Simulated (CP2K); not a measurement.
# SnH2SCl (SMILES [SH][SnH][Cl]) at IPEA1-xTB, part 2 of 2

CP2K 2026.2. Earlier steps stand in the parts before.

**3. The distorted shape, same level**

The input, calc.py:

```python
import numpy as np
from ase import Atoms
from ase.calculators.cp2k import CP2K

atoms = Atoms(['S', 'Sn', 'Cl', 'H', 'H'],
              positions=[(-1.653504, -0.481175, -0.488246),
                         (0.301616, 0.599645, 0.656864),
                         (1.695080, -1.439770, 1.469640),
                         (-2.117504, 0.612395, -1.083216),
                         (1.267606, 1.450495, -0.850586)])
atoms.set_cell([19.8, 18.9, 18.6])
atoms.center()
template = """
&FORCE_EVAL
    METHOD QUICKSTEP
    &DFT
        CHARGE 0
        MULTIPLICITY 2
        UKS T
        &QS
            METHOD XTB
            EPS_DEFAULT 1.0E-10
            &XTB
                GFN_TYPE TBLITE
                &TBLITE
                    METHOD IPEA1
                &END TBLITE
                CHECK_ATOMIC_CHARGES F
            &END XTB
        &END QS
        &POISSON
            PERIODIC NONE
            POISSON_SOLVER ANALYTIC
        &END POISSON
        &SCF
            SCF_GUESS ATOMIC
            EPS_SCF 1.0E-07
            MAX_SCF 150
            ADDED_MOS 2
            &DIAGONALIZATION
                ALGORITHM STANDARD
            &END DIAGONALIZATION
            &MIXING
                METHOD DIRECT_P_MIXING
                ALPHA 0.4
            &END MIXING
            &SMEAR ON
                METHOD FERMI_DIRAC
                ELECTRONIC_TEMPERATURE [K] 300
            &END SMEAR
        &END SCF
        # extra output
        &PRINT
            &MOMENTS
                PERIODIC F
                REFERENCE COM
                MAX_MOMENT 1
            &END MOMENTS
            &MO ON
                ENERGIES T
                OCCUPATION_NUMBERS T
                NDIGITS 6
                &EACH
                    QS_SCF 0
                &END EACH
                ADD_LAST NUMERIC
            &END MO
            &HIRSHFELD OFF
            &END HIRSHFELD
        &END PRINT
    &END DFT
    # structure
    &SUBSYS
    &END SUBSYS
&END FORCE_EVAL
"""
calculator = CP2K(command="cp2k.psmp -s", label="qs", inp=template, basis_set=None, basis_set_file=None, potential_file=None, pseudo_potential=None, xc=None, cutoff=None, max_scf=None, charge=None, uks=False,
            force_eval_method=None, print_level="LOW", poisson_solver=None, stress_tensor=False)
atoms.calc = calculator
e = atoms.get_potential_energy()
f = atoms.get_forces()
print(f"energy = {e:.6f} eV")
print("forces (eV/angstrom):")
for s, v in zip(atoms.get_chemical_symbols(), f):
    print(f"{s:2s} {v[0]:10.5f} {v[1]:10.5f} {v[2]:10.5f}")
```

On the command line:

```console
OMP_NUM_THREADS=1 python calc.py
```

The program printed:

```text
energy = -318.628037 eV
forces (eV/angstrom):
S     0.44706    0.60977    0.11314
Sn    1.28485   -0.38249   -1.54398
Cl   -0.96052    1.33824   -0.69685
H     0.28349   -0.41991    0.31279
H    -1.05488   -1.14561    1.81489
```

qs.out:

```text
CP2K| version string:                                       CP2K version 2026.2
 CP2K| Input file name                                                    qs.inp

 GLOBAL| Basis set file name                                           BASIS_SET
 GLOBAL| Potential file name                                           POTENTIAL
 GLOBAL| Coordinate file name                                      __STD_INPUT__
 GLOBAL| Method name                                                        CP2K
 GLOBAL| Project name                                                         qs
 GLOBAL| Run type                                                   ENERGY_FORCE
 GLOBAL| FFT library                                                       FFTW3
 GLOBAL| Diagonalization library                                       ScaLAPACK
 GLOBAL| Global print level                                                  LOW
 GLOBAL| Total number of message passing processes                             1
 GLOBAL| Number of threads for this process                                    1
 GLOBAL| CPU model name                                                  UNKNOWN

 GENERATE|  Preliminary Number of Bonds generated:                             0
 GENERATE|  Achieved consistency in connectivity generation.

 *** WARNING in qs_kind_types.F:2330 :: Information provided in the input ***
 *** file regarding BASIS for KIND <S> will be ignored!                   ***

 *** WARNING in qs_kind_types.F:2330 :: Information provided in the input ***
 *** file regarding BASIS for KIND <Sn> will be ignored!                  ***

 *** WARNING in qs_kind_types.F:2330 :: Information provided in the input ***
 *** file regarding BASIS for KIND <Cl> will be ignored!                  ***

 *** WARNING in qs_kind_types.F:2330 :: Information provided in the input ***
 *** file regarding BASIS for KIND <H> will be ignored!                   ***

                  #####   #####        #     #   #     #       #
                 #     # #     #      #    ##### #     #   # #####  ####
                 #     # #           #       #   ###   #       #   #    #
                 #     #  #####     #        #   #  #  #   #   #   ######
                 #   # #       #   #         #   #   # #   #   #   #
                 #    #  #     #  #          #   #  #  # # #   #    #   #
                  #### #  #####  #           #   ###   ##  #   #     ###

                                   IPEA1-xTB
                                 Version 0.0

 TOTAL NUMBERS AND MAXIMUM NUMBERS

  Total number of            - Atomic kinds:                                   4
                             - Atoms:                                          5
                             - Shell sets:                                    13
                             - Shells:                                        13
                             - Primitive Cartesian functions:                 70
                             - Cartesian basis functions:                     34
                             - Spherical basis functions:                     31

  Maximum angular momentum of the orbital basis functions:                     2

 SCF PARAMETERS         Density guess:                                    ATOMIC
                        --------------------------------------------------------
                        max_scf:                                             150
                        max_scf_history:                                       0
                        max_diis:                                              4
                        --------------------------------------------------------
                        eps_scf:                                        1.00E-07
                        eps_scf_history:                                0.00E+00
                        eps_diis:                                       1.00E-01
                        eps_eigval:                                     1.00E-05
                        --------------------------------------------------------
                        level_shift [a.u.]:                             0.000000
                        added MOs                                        21    2
                        --------------------------------------------------------
                        Mixing method:                           DIRECT_P_MIXING
                        --------------------------------------------------------
                        Smear method:                                FERMI_DIRAC
                        Electronic temperature [K]:                        300.0
                        Electronic temperature [a.u.]:                  9.50E-04
                        Accuracy threshold:                             1.00E-10
                        --------------------------------------------------------
                        No outer SCF

 Extrapolation method: initial_guess

 Spin 1

 Number of electrons:                                                         10
 Number of occupied orbitals:                                                 10
 Number of molecular orbitals:                                                31

 Spin 2

 Number of electrons:                                                          9
 Number of occupied orbitals:                                                  9
 Number of molecular orbitals:                                                11

 Number of orbital functions:                                                 31
 Number of independent orbital functions:                                     31

 SCF WAVEFUNCTION OPTIMIZATION

  Step     Update method      Time    Convergence         Total energy    Change
  ------------------------------------------------------------------------------
     1 TBLite/Diag 0.40E+00    0.0     0.45386210       -11.3598750383 -1.14E+01
     2 TBLite/Diag 0.40E+00    0.0     0.62969394       -11.5232225729 -1.63E-01
     3 TBLite/Diag 0.40E+00    0.0     0.14864915       -11.6863352683 -1.63E-01
     4 TBLite/Diag 0.40E+00    0.0     0.05487561       -11.7056171229 -1.93E-02
     5 TBLite/Diag 0.40E+00    0.0     0.03924302       -11.7093624410 -3.75E-03
     6 TBLite/Diag 0.40E+00    0.0     0.00188295       -11.7093648832 -2.44E-06
     7 TBLite/Diag 0.40E+00    0.0     0.00320774       -11.7093510726  1.38E-05
     8 TBLite/Diag 0.40E+00    0.0     0.00459436       -11.7093597512 -8.68E-06
     9 TBLite/Diag 0.40E+00    0.0     0.00102151       -11.7093643228 -4.57E-06
    10 TBLite/Diag 0.40E+00    0.0     0.00039697       -11.7093651888 -8.66E-07
    11 TBLite/Diag 0.40E+00    0.0     0.00030323       -11.7093654185 -2.30E-07
    12 TBLite/Diag 0.40E+00    0.0     0.00002765       -11.7093654210 -2.54E-09
    13 TBLite/Diag 0.40E+00    0.0     0.00000307       -11.7093654211 -9.40E-11
    14 TBLite/Diag 0.40E+00    0.0     0.00000636       -11.7093654212 -7.42E-11
    15 TBLite/Diag 0.40E+00    0.0     0.00000003       -11.7093654212  1.60E-14

  *** SCF run converged in    15 steps ***

  Core Hamiltonian energy:                                    -11.72994450245508
  Repulsive potential energy:                                   0.01966721839338
  Electrostatic energy:                                         0.00771804790648
  Self-consistent dispersion energy:                            0.00000000000000
  Non-self consistent dispersion energy:                       -0.00183977758622
  Correction for halogen bonding:                               0.00000000000000
  Electronic entropic energy:                                  -0.00000394761002
  Fermi energy:                                                -0.41277288900993

  Total energy:                                               -11.70936542120553
  Total energy (extrapolated to T->0):                        -11.70936344740052

 TB_DIPOLE| Dipole type                                             non-periodic
 TB_DIPOLE| Ref. Point [Bohr]      19.52929095      17.91594201      18.33843649
 TB_DIPOLE| Moment [a.u.]          -0.74048516       1.09390255      -0.57258361
 TB_DIPOLE| Moment [Debye]         -1.88212537       2.78042268      -1.45536223
 TB_DIPOLE| Derivative [a.u.]       0.00000000       0.00000000       0.00000000

 MO| ALPHA EIGENVALUES AND OCCUPATION NUMBERS
 MO|
 MO|  Index      Eigenvalue [a.u.]        Eigenvalue [eV]             Occupation
 MO|      1              -0.939099             -25.554171               1.000000
 MO|      2              -0.902139             -24.548453               1.000000
 MO|      3              -0.842052             -22.913401               1.000000
 MO|      4              -0.556272             -15.136942               1.000000
 MO|      5              -0.497238             -13.530542               1.000000
 MO|      6              -0.488206             -13.284760               1.000000
 MO|      7              -0.475471             -12.938223               1.000000
 MO|      8              -0.469473             -12.775000               1.000000
 MO|      9              -0.452267             -12.306818               1.000000
 MO|     10              -0.420771             -11.449772               0.999779
 MO|     11              -0.214208              -5.828904               0.000000
 MO|     12              -0.190896              -5.194540               0.000000
 MO|     13              -0.172680              -4.698865               0.000000
 MO|     14              -0.163396              -4.446224               0.000000
 MO|     15              -0.144983              -3.945177               0.000000
 MO|     16              -0.091466              -2.488929               0.000000
 MO|     17              -0.084703              -2.304883               0.000000
 MO|     18              -0.066882              -1.819940               0.000000
 MO|     19              -0.050936              -1.386041               0.000000
 MO|     20              -0.039544              -1.076046               0.000000
 MO|     21              -0.037079              -1.008961               0.000000
 MO|     22              -0.028940              -0.787493               0.000000
 MO|     23              -0.020539              -0.558900               0.000000
 MO|     24              -0.006749              -0.183644               0.000000
 MO|     25               0.000661               0.017997               0.000000
 MO|     26               0.008732               0.237619               0.000000
 MO|     27               0.102825               2.798006               0.000000
 MO|     28               0.169488               4.612003               0.000000
 MO|     29               0.290639               7.908700               0.000000
 MO|     30               0.499436              13.590348               0.000000
 MO|     31               0.875070              23.811864               0.000000
 MO| Sum:                                                               9.999779
 MO| E(Fermi):           -0.412773 a.u.        -11.232122 eV

 MO| BETA EIGENVALUES AND OCCUPATION NUMBERS
 MO|
 MO|  Index      Eigenvalue [a.u.]        Eigenvalue [eV]             Occupation
 MO|      1              -0.931257             -25.340801               1.000000
 MO|      2              -0.896092             -24.383894               1.000000
 MO|      3              -0.835515             -22.735524               1.000000
 MO|      4              -0.550666             -14.984384               1.000000
 MO|      5              -0.485759             -13.218178               1.000000
 MO|      6              -0.478354             -13.016674               1.000000
 MO|      7              -0.471351             -12.826125               1.000000
 MO|      8              -0.460751             -12.537668               1.000000
 MO|      9              -0.443773             -12.075685               1.000000
 MO|     10              -0.404774             -11.014471               0.000221
 MO|     11              -0.209088              -5.689587               0.000000
 MO| Sum:                                                               9.000221
 MO| E(Fermi):           -0.412773 a.u.        -11.232122 eV

 ENERGY| Total FORCE_EVAL ( QS ) energy [hartree]            -11.709365421205531

 -------------------------------------------------------------------------------
 -                                                                             -
 -                                T I M I N G                                  -
 -                                                                             -
 -------------------------------------------------------------------------------
 SUBROUTINE                       CALLS  ASD         SELF TIME        TOTAL TIME
                                MAXIMUM       AVERAGE  MAXIMUM  AVERAGE  MAXIMUM
 CP2K                                 1  1.0    0.075    0.075    0.159    0.159
 qs_forces                            1  2.0    0.000    0.000    0.065    0.065
 qs_energies                          1  3.0    0.000    0.000    0.058    0.058
 scf_env_do_scf                       1  4.0    0.000    0.000    0.052    0.052
 scf_env_do_scf_inner_loop           15  5.0    0.002    0.002    0.052    0.052
 qs_scf_new_mos                      15  6.0    0.000    0.000    0.044    0.044
 cp_dbcsr_plus_fm_fm_t               34  7.9    0.000    0.000    0.027    0.027
 calculate_dm_sparse                 32  7.0    0.000    0.000    0.026    0.026
 dbcsr_multiply_generic              34  8.9    0.001    0.001    0.020    0.020
 make_m2s                            68  9.9    0.001    0.001    0.010    0.010
 read_input                           1  2.0    0.006    0.006    0.010    0.010
 copy_dbcsr_to_fm                    60  7.4    0.001    0.001    0.008    0.008
 eigensolver                         31  7.0    0.001    0.001    0.008    0.008
 qs_init_subsys                       1  2.0    0.003    0.003    0.008    0.008
 qs_diis_b_step                      14  7.0    0.000    0.000    0.007    0.007
 -------------------------------------------------------------------------------

 -------------------------------------------------------------------------------
```

Wall time 1.4 s (1 thread of Arm Neoverse N1, shared host); peak memory 0.14 GiB.

**4. Outcome**

What follows sums up all 2 parts.

At IPEA1-xTB:

| quantity | value |
| --- | --- |
| first shape: total energy | -11.71704 Eh |
| first shape: dipole moment (from atomic charges alone) | 2.36 D |
| first shape: HOMO energy (highest over α and β) | -11.13 eV |
| first shape: LUMO energy (lowest over α and β) | -10.70 eV |
| distorted shape: total energy | -11.70937 Eh |
| distorted shape: dipole moment (from atomic charges alone) | 3.66 D |
| distorted shape: HOMO energy (highest over α and β) | -11.45 eV |
| distorted shape: LUMO energy (lowest over α and β) | -11.01 eV |
| energy change with the Sn2–Cl3 bond stretched from 2.364 to 2.600 Å | 0.209 eV |

What this shows: With the Sn2–Cl3 bond stretched from 2.364 to 2.600 Å the energy rises by 0.21 eV (4.8 kcal/mol). The first shape isn't relaxed at this level, so the change isn't measured from a minimum. The dipole (first shape) comes from point charges on the atoms alone, without atomic dipoles, so it is partial. The dipole (distorted shape) comes from point charges on the atoms alone, without atomic dipoles, so it is partial.
